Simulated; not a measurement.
**KH: a trial structure relaxed**

The task: take a trial cell of KH to zero force and stress.

Computed with an electronic-structure code (DFT PBE, scalar-relativistic, plane waves, PAW, unless a step's input says otherwise).

### 1 Starting point

It takes space group P-3m1 (No. 164, trigonal). Conventional cell: a = 3.479 Å, b = 3.479 Å, c = 11.133 Å, α = 90.00°, β = 90.00°, γ = 120.00°. Around K (site symmetry 3m) lie 3 H at 2.41 Å. Around H (site symmetry 3m) lie 3 K at 2.41 Å.

Structure file:

```xyz
4
Lattice="3.4791 0.0000 0.0000 -1.7396 3.0130 0.0000 0.0000 0.0000 11.1332" Properties=species:S:1:pos:R:3 pbc="T T T"
K     0.0000    0.0000    8.3499
K     0.0000    0.0000    2.7833
H     0.0000    2.0087    9.6859
H     1.7396    1.0043    1.4473
```

A structure generator made this guess: ordered vacancies on the anion sites of cadmium iodide (P-3m1, No. 164). Lengths come from tabulated atomic sizes and are only a guess.

### 2 The guess as it stands, on a coarse mesh

File input.yaml:

```yaml
crystal:
  lattice:
    - [3.47913573, 0.0, 0.0]
    - [-1.73956786, 3.01301992, 0.0]
    - [0.0, 0.0, 11.13323433]
  atoms:
    - { symbol: K, position: [0.0, 0.0, 0.75] }
    - { symbol: K, position: [0.0, 0.0, 0.25] }
    - { symbol: H, position: [0.33333333, 0.66666667, 0.87] }
    - { symbol: H, position: [0.66666667, 0.33333333, 0.13] }
basis:
  ecutwfc: 420
kpoints:
  mp_grid: { grid: [6, 6, 2] }
hamiltonian:
  xc: pbe
scf:
  occupations: { method: gaussian, width: 0.1 }
  lower_state_search: "off"
output:
  forces: true
  stress: true
  eigenvalues: true
```

The run is started by

```
$ dft run input.yaml --threads 1 --pin off --max-ram 2048MiB --backend cpu --events-out ev --progress --plain --runs-dir out
```

What it wrote (excerpt; [...] marks lines left out):

```text
Warning: RAYON_NUM_THREADS=1 ignored (pool sized by the plan → 1); use --threads N
[...]
Pseudopotentials: kind: paw
Pseudopotential: K, paw, valence charge 9, recommended cutoff 420 eV (normal), K.paw
Pseudopotential: H, paw, valence charge 1, recommended cutoff 420 eV (normal), H.paw
Functional definition: PBE
[...]
Crystal: 4 atoms, lattice volume = 116.706 Å³
Basis set: ecut = 420 eV, 2263 PW (Γ), exchange–correlation on 48×48×150 points (8 copies of the dense FFT grid, shifted against one another)
Bands: 14, of which v1, the nominal top of the filled ones, is band 10 counted from 1 (9 counted from 0)
Symmetry: 12 space group operations
Space group: P-3m1 (ITA 164), of the structure as read, at distance tolerance 4.9e-5 Å
[...]
Free energy (F): -3105.058580 eV
[...]
E sigma→0 (E₀):  -3105.047032 eV
Entropy (-TS):   -0.023096 eV (-5.774 meV/atom)
Fermi energy:    1.242437 eV
[...]
--- Forces (eV/Å), atoms counted from 1 ---
  atom   1  K      0.00000000    -0.00000000     0.52531792
  atom   2  K      0.00000000     0.00000000    -0.52531792
  atom   3  H     -0.00000000     0.00000000    -0.48473673
  atom   4  H      0.00000000    -0.00000000     0.48473673
[...]
--- Stress (GPa, compression-positive) ---
        6.560616       0.000000       0.000000
       -0.000000       6.560616      -0.000000
        0.000000      -0.000000      -2.398909
  P = ⅓ Tr σ = 3.5741 GPa (35.741 kbar)
--- Band table (eV; the first three rows and the last of 14) ---
  k-point 0: bands = ["-29.2064", "-29.2062", "-12.7187", "-12.7094", "-12.3427", "-12.3427", "-12.3426", "-12.3426", "-0.8399", "-0.1465", "0.8058", "3.5133", "4.6062", "6.5393"]
[...]
```

Wall time 2.2 s (1 thread of Arm Neoverse V1, shared host); peak memory 0.31 GiB.

The probe gives pressure 3.6 GPa, largest force 0.53 eV/Å, gap on this mesh none (metal). A cheap, loose relaxation comes first.

### 3 Coarse relaxation

input.yaml, as its differences from that of step 2:

```diff
@@ -23 +23,6 @@
   eigenvalues: true
+relax:
+  adjacent_minimum: "off"
+  f_tol: 0.04
+  max_steps: 70
+  cell: { stress_tol: 0.4 }
```

The run is started by

```
$ dft run input.yaml --threads 1 --pin off --max-ram 2048MiB --backend cpu --events-out ev --progress --plain --runs-dir out
```

What it wrote:

```text
Warning: RAYON_NUM_THREADS=1 ignored (pool sized by the plan → 1); use --threads N
Engine: dft, aarch64-unknown-linux-gnu
[... 4 set-up lines as earlier in the session ...]
  parameter kappa = 0.804
  parameter beta = 0.06672455060314922
  exchange = pbe_x(kappa = kappa, mu = beta*pi^2/3)
  correlation = pbe_c(beta = beta)
Crystal: 4 atoms, lattice volume = 116.706 Å³
Basis set: ecut = 420 eV, 2263 PW (Γ), exchange–correlation on 48×48×150 points (8 copies of the dense FFT grid, shifted against one another)
Bands: 14, of which v1, the nominal top of the filled ones, is band 10 counted from 1 (9 counted from 0)
[... 2 set-up lines as earlier in the session ...]
k-points: 14 of 72
Non-local potential: K, projectors of the file, l = 0: 3, l = 1: 2, l = 2: 2
Non-local potential: H, projectors of the file, l = 0: 2, l = 1: 1
PAW form: soft (Blöchl's): semilocal exchange-correlation on the pseudo side does not see the compensation charge
PAW one-centre angular grid: K, 110 points (default); XC on 64 Gauss nodes
PAW one-centre angular grid: H, 110 points (default); XC on 64 Gauss nodes
Initial density: superposition of atomic densities (neutral atoms: chi_scale 0, normalization atom), corrected by the library's trained network
Initial wavefunctions: pseudopotential atomic-orbital guess
Functional: x = pbe(κ = 0.804, μ = 0.2195149727645171), c = pbe(β = 0.06672455060314922)
SCF iter   1: F=—  HF=-3105.125368 eV  |F-HF|=—  |Δ(HF+E_count)|=         —  Δρ=8.46e-3  dr2=7.64e-1  ethr=1.77e-3  ⟨swp⟩=6.4  Hψ=1181  notcnv=0
preconditioner: auto → LDOS  [insulator: Δε(μ)=0.174 eV  Ē_g=4.026 eV  σ=0.100 eV  W_gap=0.78  n_scr=6 (ndim 8)  ℏωp=6.9 eV  f_vac=0.033  D(μ)=1.27/eV (n_scr^D=4)  ε∞_Penn≈3.9  β→1.0]
SCF iter   2: F=—  HF=-3105.119523 eV  |F-HF|=—  |Δ(HF+E_count)|=   5.84e-3  Δρ=7.71e-3  dr2=5.92e-1  ethr=1.77e-3  ⟨swp⟩=2.9  Hψ=402  notcnv=0
SCF iter   3: F=—  HF=-3105.058343 eV  |F-HF|=—  |Δ(HF+E_count)|=   6.12e-2  Δρ=9.56e-4  dr2=2.10e-3  ethr=1.77e-3  ⟨swp⟩=2.4  Hψ=289  notcnv=0
SCF iter   4: F=—  HF=-3105.058577 eV  |F-HF|=—  |Δ(HF+E_count)|=   2.34e-4  Δρ=4.65e-4  dr2=6.28e-4  ethr=1.05e-5  ⟨swp⟩=2.2  Hψ=317  notcnv=0
SCF iter   5: F=—  HF=-3105.058558 eV  |F-HF|=—  |Δ(HF+E_count)|=   1.83e-5  Δρ=2.30e-4  dr2=1.02e-4  ethr=3.14e-6  ⟨swp⟩=2.4  Hψ=259  notcnv=0
SCF iter   6: F=—  HF=-3105.058586 eV  |F-HF|=—  |Δ(HF+E_count)|=   2.79e-5  Δρ=1.69e-4  dr2=6.70e-5  ethr=5.08e-7  ⟨swp⟩=2.5  Hψ=269  notcnv=0
SCF iter   7: F=—  HF=-3105.058581 eV  |F-HF|=—  |Δ(HF+E_count)|=   5.73e-6  Δρ=8.61e-5  dr2=2.01e-5  ethr=3.35e-7  ⟨swp⟩=1.7  Hψ=220  notcnv=0
SCF iter   8: F=—  HF=-3105.058580 eV  |F-HF|=—  |Δ(HF+E_count)|=   9.56e-7  Δρ=1.76e-5  dr2=1.18e-6  ethr=1.00e-7  ⟨swp⟩=1.0  Hψ=196  notcnv=0
SCF iter   9: F=-3105.058580 eV  HF=-3105.058580 eV  |F-HF|=2.62e-8  |Δ(HF+E_count)|=   7.87e-8  Δρ=1.74e-6  dr2=3.88e-8  ethr=5.00e-10  ⟨swp⟩=3.5  Hψ=684  notcnv=0
the search or the solves at the SCF's close seem to have found levels that the self-consistency loop had missed (the run counts 1). By its estimate they hold under 1e-12 electrons; where the run keeps them, the occupations were computed again with them
SCF 1 converged in 9 iterations: F = -3105.058580 eV  dr2 = 3.88e-8
relax step   1: F+E_penalty+E_count = -3105.05857952 eV  Δ(F+E_penalty+E_count) = +0.000e0 eV  max|allowed force component| = 5.253e-1 eV/Å  Δτ_max = 0.0000 Å  P = +3.574 GPa  Ω = 116.706 Å³  (9 SCF iters, dr2 threshold 1.00e-7 eV, accepted)
Crystal: 4 atoms, lattice volume = 126.495 Å³
Basis set: ecut = 420 eV, 2437 PW (Γ), exchange–correlation on 48×48×150 points (8 copies of the dense FFT grid, shifted against one another)
Initial density: handed on by an earlier stage of this run
Initial wavefunctions: those handed on with the density
iter 1 solved again at ethr=1.05e-3 eV; its pass at ethr=3.10e-3 eV (dr2=2.11e-1 eV) is discarded
SCF iter   1: F=—  HF=-3105.764455 eV  |F-HF|=—  |Δ(HF+E_count)|=         —  Δρ=7.40e-3  dr2=2.12e-1  ethr=1.05e-3  ⟨swp⟩=1.0  Hψ=1566  notcnv=0
preconditioner: auto → LDOS  [insulator: Δε(μ)=0.194 eV  Ē_g=13.887 eV  σ=0.100 eV  W_gap=0.76  n_scr=12 (ndim 8)  ℏωp=13.2 eV  f_vac=0.248  D(μ)=0.85/eV (n_scr^D=2)  ε∞_Penn≈1.9  β→1.0]
SCF iter   2: F=—  HF=-3105.744799 eV  |F-HF|=—  |Δ(HF+E_count)|=   1.97e-2  Δρ=5.64e-3  dr2=2.79e-1  ethr=1.05e-3  ⟨swp⟩=3.1  Hψ=400  notcnv=0
SCF iter   3: F=—  HF=-3105.720865 eV  |F-HF|=—  |Δ(HF+E_count)|=   2.39e-2  Δρ=1.57e-3  dr2=1.64e-2  ethr=1.05e-3  ⟨swp⟩=2.0  Hψ=263  notcnv=0
SCF iter   4: F=—  HF=-3105.719698 eV  |F-HF|=—  |Δ(HF+E_count)|=   1.17e-3  Δρ=4.78e-4  dr2=5.19e-4  ethr=8.18e-5  ⟨swp⟩=1.5  Hψ=249  notcnv=0
SCF iter   5: F=—  HF=-3105.719715 eV  |F-HF|=—  |Δ(HF+E_count)|=   1.64e-5  Δρ=1.96e-4  dr2=4.48e-5  ethr=2.59e-6  ⟨swp⟩=2.0  Hψ=311  notcnv=0
SCF iter   6: F=—  HF=-3105.719707 eV  |F-HF|=—  |Δ(HF+E_count)|=   8.04e-6  Δρ=6.11e-5  dr2=6.15e-6  ethr=2.24e-7  ⟨swp⟩=2.0  Hψ=307  notcnv=0
SCF iter   7: F=—  HF=-3105.719709 eV  |F-HF|=—  |Δ(HF+E_count)|=   2.01e-6  Δρ=1.75e-5  dr2=1.43e-6  ethr=3.07e-8  ⟨swp⟩=2.9  Hψ=308  notcnv=0
SCF iter   8: F=-3105.719709 eV  HF=-3105.719709 eV  |F-HF|=4.13e-10  |Δ(HF+E_count)|=   7.28e-8  Δρ=5.74e-6  dr2=4.75e-8  ethr=2.00e-9  ⟨swp⟩=5.6  Hψ=891  notcnv=0
SCF 2 converged in 8 iterations: F = -3105.719709 eV  dr2 = 4.75e-8
relax step   2: F+E_penalty+E_count = -3105.71970865 eV  Δ(F+E_penalty+E_count) = -6.611e-1 eV  max|allowed force component| = 4.417e-1 eV/Å  Δτ_max = 0.1183 Å  P = +3.361 GPa  Ω = 126.495 Å³  energy of the carried Pulay correction = -1.844e-3 eV  (8 SCF iters, dr2 threshold 4.00e-7 eV, accepted)
Crystal: 4 atoms, lattice volume = 137.136 Å³
Basis set: ecut = 420 eV, 2689 PW (Γ), exchange–correlation on 48×48×150 points (8 copies of the dense FFT grid, shifted against one another)
iter 1 solved again at ethr=3.71e-4 eV; its pass at ethr=3.10e-3 eV (dr2=7.42e-2 eV) is discarded
SCF iter   1: F=—  HF=-3106.316636 eV  |F-HF|=—  |Δ(HF+E_count)|=         —  Δρ=5.87e-3  dr2=7.42e-2  ethr=3.71e-4  ⟨swp⟩=1.0  Hψ=1502  notcnv=0
preconditioner: auto → LDOS  [insulator: Δε(μ)=0.194 eV  Ē_g=13.740 eV  σ=0.100 eV  W_gap=0.75  n_scr=12 (ndim 8)  ℏωp=12.7 eV  f_vac=0.331  D(μ)=0.35/eV (n_scr^D=2)  ε∞_Penn≈1.9  β→1.0]
SCF iter   2: F=—  HF=-3106.297645 eV  |F-HF|=—  |Δ(HF+E_count)|=   1.90e-2  Δρ=1.98e-3  dr2=4.60e-3  ethr=3.71e-4  ⟨swp⟩=2.4  Hψ=362  notcnv=0
SCF iter   3: F=—  HF=-3106.298586 eV  |F-HF|=—  |Δ(HF+E_count)|=   9.41e-4  Δρ=8.77e-4  dr2=2.18e-3  ethr=2.30e-5  ⟨swp⟩=2.0  Hψ=346  notcnv=0
SCF iter   4: F=—  HF=-3106.298385 eV  |F-HF|=—  |Δ(HF+E_count)|=   2.01e-4  Δρ=2.98e-4  dr2=2.27e-4  ethr=1.09e-5  ⟨swp⟩=2.2  Hψ=305  notcnv=0
SCF iter   5: F=—  HF=-3106.298499 eV  |F-HF|=—  |Δ(HF+E_count)|=   1.13e-4  Δρ=1.82e-4  dr2=1.50e-4  ethr=1.14e-6  ⟨swp⟩=2.0  Hψ=310  notcnv=0
SCF iter   6: F=—  HF=-3106.298501 eV  |F-HF|=—  |Δ(HF+E_count)|=   2.83e-6  Δρ=5.62e-5  dr2=2.68e-5  ethr=7.50e-7  ⟨swp⟩=2.5  Hψ=307  notcnv=0
SCF iter   7: F=—  HF=-3106.298503 eV  |F-HF|=—  |Δ(HF+E_count)|=   1.99e-6  Δρ=1.88e-5  dr2=5.53e-7  ethr=1.34e-7  ⟨swp⟩=2.3  Hψ=249  notcnv=0
SCF iter   8: F=-3106.298503 eV  HF=-3106.298503 eV  |F-HF|=1.73e-9  |Δ(HF+E_count)|=   2.54e-8  Δρ=1.99e-6  dr2=7.37e-9  ethr=2.00e-9  ⟨swp⟩=5.9  Hψ=966  notcnv=0
SCF 3 converged in 8 iterations: F = -3106.298503 eV  dr2 = 7.37e-9
relax step   3: F+E_penalty+E_count = -3106.29850342 eV  Δ(F+E_penalty+E_count) = -5.788e-1 eV  max|allowed force component| = 4.282e-1 eV/Å  Δτ_max = 0.1089 Å  P = +2.853 GPa  Ω = 137.136 Å³  energy of the carried Pulay correction = -3.689e-3 eV  (8 SCF iters, dr2 threshold 4.00e-7 eV, accepted)
[... from here on, the SCF cycles and remarks between the steps are left out ...]
relax step   4: F+E_penalty+E_count = -3106.82997165 eV  Δ(F+E_penalty+E_count) = -5.315e-1 eV  max|allowed force component| = 3.279e-1 eV/Å  Δτ_max = 0.1375 Å  P = +2.228 GPa  Ω = 148.169 Å³  energy of the carried Pulay correction = -5.447e-3 eV  (7 SCF iters, dr2 threshold 4.00e-7 eV, accepted)
relax step   5: F+E_penalty+E_count = -3107.20140817 eV  Δ(F+E_penalty+E_count) = -3.714e-1 eV  max|allowed force component| = 2.217e-1 eV/Å  Δτ_max = 0.1754 Å  P = +1.213 GPa  Ω = 165.462 Å³  energy of the carried Pulay correction = -7.930e-3 eV  (8 SCF iters, dr2 threshold 4.00e-7 eV, accepted)
relax step   6: F+E_penalty+E_count = -3107.36582795 eV  Δ(F+E_penalty+E_count) = -1.644e-1 eV  max|allowed force component| = 3.029e-2 eV/Å  Δτ_max = 0.1998 Å  P = +0.294 GPa  Ω = 181.348 Å³  energy of the carried Pulay correction = -9.965e-3 eV  (6 SCF iters, dr2 threshold 4.00e-7 eV, accepted)
relax step   7: F+E_penalty+E_count = -3107.37631403 eV  Δ(F+E_penalty+E_count) = -1.049e-2 eV  max|allowed force component| = 8.634e-3 eV/Å  Δτ_max = 0.1140 Å  P = -0.057 GPa  Ω = 183.682 Å³  energy of the carried Pulay correction = -1.025e-2 eV  (6 SCF iters, dr2 threshold 4.00e-7 eV, accepted)
relax step   8: F+E_penalty+E_count = -3107.37993576 eV  Δ(F+E_penalty+E_count) = -3.622e-3 eV  max|allowed force component| = 8.318e-3 eV/Å  Δτ_max = 0.1111 Å  P = -0.084 GPa  Ω = 182.368 Å³  energy of the carried Pulay correction = -1.009e-2 eV  (9 SCF iters, accepted)
relax step   9: F+E_penalty+E_count = -3107.38507526 eV  Δ(F+E_penalty+E_count) = -5.140e-3 eV  max|allowed force component| = 5.145e-3 eV/Å  Δτ_max = 0.1951 Å  P = -0.058 GPa  Ω = 178.513 Å³  energy of the carried Pulay correction = -9.617e-3 eV  (9 SCF iters, accepted)
relax step  10: F+E_penalty+E_count = -3107.38872926 eV  Δ(F+E_penalty+E_count) = -3.654e-3 eV  max|allowed force component| = 3.038e-3 eV/Å  Δτ_max = 0.1957 Å  P = -0.037 GPa  Ω = 173.737 Å³  energy of the carried Pulay correction = -9.017e-3 eV  (8 SCF iters, accepted)
relax step  11: F+E_penalty+E_count = -3107.46742732 eV  Δ(F+E_penalty+E_count) = -7.870e-2 eV  max|allowed force component| = 3.011e-3 eV/Å  Δτ_max = 0.0000 Å  P = +0.414 GPa  Ω = 173.737 Å³  stress off target by 6.12e-1 GPa  SCF on the basis re-selected at this cell (its energy is not comparable with the rows above)  (6 SCF iters)
relax step  12: F+E_penalty+E_count = -3107.47831465 eV  Δ(F+E_penalty+E_count) = -1.089e-2 eV  max|allowed force component| = 7.868e-3 eV/Å  Δτ_max = 0.0097 Å  P = +0.151 GPa  Ω = 177.806 Å³  energy of the carried Pulay correction = -5.275e-4 eV  (5 SCF iters, dr2 threshold 4.00e-7 eV, accepted)
iter 1 solved again at ethr=2.35e-8 eV; its pass at ethr=3.10e-3 eV (dr2=4.69e-6 eV) is discarded
SCF iter   1: F=—  HF=-3107.476670 eV  |F-HF|=—  |Δ(HF+E_count)|=         —  Δρ=6.46e-5  dr2=8.34e-7  ethr=2.35e-8  ⟨swp⟩=3.6  Hψ=1913  notcnv=0
preconditioner: auto → Resta (q_TF=auto, 1.896 Å⁻¹)  ε∞=1.6  [insulator: Δε(μ)=2.699 eV  Ē_g=14.202 eV  σ=0.100 eV  W_gap=1.00  n_scr=24 (ndim 8)  ℏωp=11.1 eV  f_vac=0.402  D(μ)=0.00/eV (n_scr^D=0)  ε∞_Penn≈1.6]
SCF iter   2: F=—  HF=-3107.478269 eV  |F-HF|=—  |Δ(HF+E_count)|=   1.60e-3  Δρ=3.11e-5  dr2=1.14e-7  ethr=4.17e-9  ⟨swp⟩=2.0  Hψ=308  notcnv=0
SCF iter   3: F=—  HF=-3107.478707 eV  |F-HF|=—  |Δ(HF+E_count)|=   4.38e-4  Δρ=1.66e-5  dr2=8.34e-8  ethr=5.69e-10  ⟨swp⟩=2.0  Hψ=308  notcnv=0
SCF iter   4: F=—  HF=-3107.478852 eV  |F-HF|=—  |Δ(HF+E_count)|=   1.45e-4  Δρ=2.44e-6  dr2=1.26e-8  ethr=4.17e-10  ⟨swp⟩=2.0  Hψ=308  notcnv=0
SCF iter   5: F=-3107.478852 eV  HF=-3107.478852 eV  |F-HF|=1.90e-8  |Δ(HF+E_count)|=   1.48e-8  Δρ=8.27e-7  dr2=1.54e-9  ethr=1.28e-11  ⟨swp⟩=2.1  Hψ=713  notcnv=0
SCF 13 converged in 5 iterations: F = -3107.478852 eV  dr2 = 1.54e-9
relax step  13: F+E_penalty+E_count = -3107.47885204 eV  Δ(F+E_penalty+E_count) = -5.374e-4 eV  max|allowed force component| = 7.883e-3 eV/Å  Δτ_max = 0.0000 Å  P = +0.151 GPa  Ω = 177.806 Å³  stress off target by 2.14e-1 GPa  SCF on the basis re-selected at this cell (its energy is not comparable with the rows above)  (5 SCF iters)
basis re-selected at this cell: Δ(F+E_penalty+E_count) = -5.374e-4 eV, ΔP = -0.000 GPa vs the last step (what re-selecting the basis moved, of the pressure what is left beyond the Pulay correction that the steps carried, after the strain that the cell walked since its last selection, with what the two solves' SCF thresholds leave and, on support functions, any second-order correction that the steps lacked; it is no measure of the basis error at this ecutwfc). This SCF's stress stands 2.14e-1 GPa from its target on what of the cell is left free (relax.cell.stress_tol is 4.00e-1 GPa) and its largest allowed force component is 7.88e-3 eV/Å (relax.f_tol is 4.00e-2 eV/Å): within both
SCF converged after 5 iterations
Free energy (F): -3107.478852 eV
Harris-Foulkes:  -3107.478852 eV  (|F-HF|=1.90e-8)
Internal energy: -3107.478852 eV  (E = F + TS)
E sigma→0 (E₀):  -3107.478852 eV
Fermi energy:    0.347841 eV
--- Per-component energies (eV) ---
  E_band       = -293.960928
  E_kinetic    = 533.543809
  E_local      = -1693.607476  (includes V_loc(G=0)·N_el)
  E_nonlocal   = 28.157227
  E_hartree    = 624.427997
  E_xc         = -287.660433
  E_vxc        = -352.045716  (∫ρ·V_xc dr)
  E_paw        = -1564.574116  (= ΣΔE_a)
  E_vpaw       = -58.862325  (= ΣTr[D̂ρ^β])
  E_aug_tail   = -0.002217  (compensation charges beyond the density's cutoff)
  E_ewald      = -747.763643
  E_smearing   = -0.000000  (= −TS)
  E_closure    = -0.000000  (closes the sum)
  Σ components = -3107.478852   (vs F -3107.478852, Δ=0.00e0)
--- Forces (eV/Å), atoms counted from 1 ---
  atom   1  K      0.00000000     0.00000000    -0.00788265
  atom   2  K     -0.00000000    -0.00000000     0.00788265
  atom   3  H      0.00000000     0.00000000     0.00725045
  atom   4  H     -0.00000000    -0.00000000    -0.00725045
  max |Σ_I F_I| component: 9.40e-18 eV/Å
--- Stress (GPa, compression-positive) ---
        0.214105      -0.000000       0.000000
       -0.000000       0.214105       0.000000
        0.000000       0.000000       0.024913
  P = ⅓ Tr σ = 0.1510 GPa (1.510 kbar)
--- Band table (eV; the first three rows and the last of 14) ---
  k-point 0: bands = ["-30.4070", "-30.4067", "-14.0469", "-14.0356", "-13.7986", "-13.7986", "-13.7980", "-13.7980", "-2.1618", "-1.9028", "1.6920", "2.4000", "5.2467", "5.3785"]
  k-point 1: bands = ["-30.4068", "-30.4068", "-14.0417", "-14.0408", "-13.7983", "-13.7983", "-13.7983", "-13.7983", "-2.0435", "-2.0356", "2.0284", "2.0516", "5.2806", "5.3428"]
  k-point 2: bands = ["-30.4053", "-30.4051", "-14.0433", "-14.0324", "-13.8287", "-13.8278", "-13.8047", "-13.8040", "-1.9359", "-1.7007", "1.9055", "2.4580", "4.3429", "5.1768"]
  k-point 13: bands = ["-30.3994", "-30.3994", "-14.0266", "-14.0257", "-13.8903", "-13.8903", "-13.8660", "-13.8660", "-1.0039", "-1.0039", "3.4491", "3.4491", "3.9770", "4.0160"]
--- Relaxed structure (11 steps of the walk, 11 accepted, 2 SCFs on fresh bases) ---
  F+E_penalty+E_count = -3107.47885204 eV   max|allowed force component| = 7.883e-3 eV/Å   (the final SCF, on the basis selected at the relaxed cell)
  cell:  # Å, volume = 177.8060 Å³
    - [4.424347473439675, -3.6710238900687046e-9, 2.7524694678262224e-17]
    - [-2.212173733540637, 3.831597309003767, -5.504938939608124e-17]
    - [8.80790228752318e-17, -1.525573431394149e-16, 10.488592674391075]
  atoms:
    - { symbol: K, position: [-2.007948719382125e-28, -4.190168994411795e-19, 0.7517691415803908] }
    - { symbol: K, position: [2.008071832852562e-28, 4.1901689944118256e-19, 0.2482308584196093] }
    - { symbol: H, position: [0.33333333333333326, 0.6666666666666666, 0.7509094583185228] }
    - { symbol: H, position: [0.6666666666666666, 0.3333333333333333, 0.24909054168147712] }
```

It took 27 s on 1 thread of Arm Neoverse V1, shared host; peak memory 0.36 GiB.

Step by step:

```
step  energy from step 1 (eV/cell)  largest force component (eV/Å)  pressure (GPa)  volume (Å³)
   1                        0.0000                          0.5253            3.57       116.71
   2                       -0.6611                          0.4417            3.36       126.49
   3                       -1.2399                          0.4282            2.85       137.14
   4                       -1.7714                          0.3279            2.23       148.17
   5                       -2.1428                          0.2217            1.21       165.46
   6                       -2.3072                          0.0303            0.29       181.35
   7                       -2.3177                          0.0086           -0.06       183.68
   8                       -2.3214                          0.0083           -0.08       182.37
   9                       -2.3265                          0.0051           -0.06       178.51
  10                       -2.3301                          0.0030           -0.04       173.74
  11                       -2.4088                          0.0030            0.41       173.74
  12                       -2.4197                          0.0079            0.15       177.81
  13                       -2.4203                          0.0079            0.15       177.81
```

Step 1 is the start. Steps 11, 13 each repeat the geometry before them on a plane-wave basis chosen anew, so the energy can jump there without any move.

|  | before | after | change |
| --- | --- | --- | --- |
| a (Å) | 3.479 | 4.424 | +27.2 % |
| b (Å) | 3.479 | 4.424 | +27.2 % |
| c (Å) | 11.133 | 10.489 | -5.8 % |
| volume (Å³/atom) | 29.18 | 44.45 | +52.4 % |
| shortest distance (Å) | 2.412 | 2.554 | +5.9 % |
| space group (0.01 Å) | P-3m1 | P-3m1 | same |

Forces and stress were held to the start's 12 operations: a distortion of lower symmetry was not tested.

(Continued in part 2 of 3.)
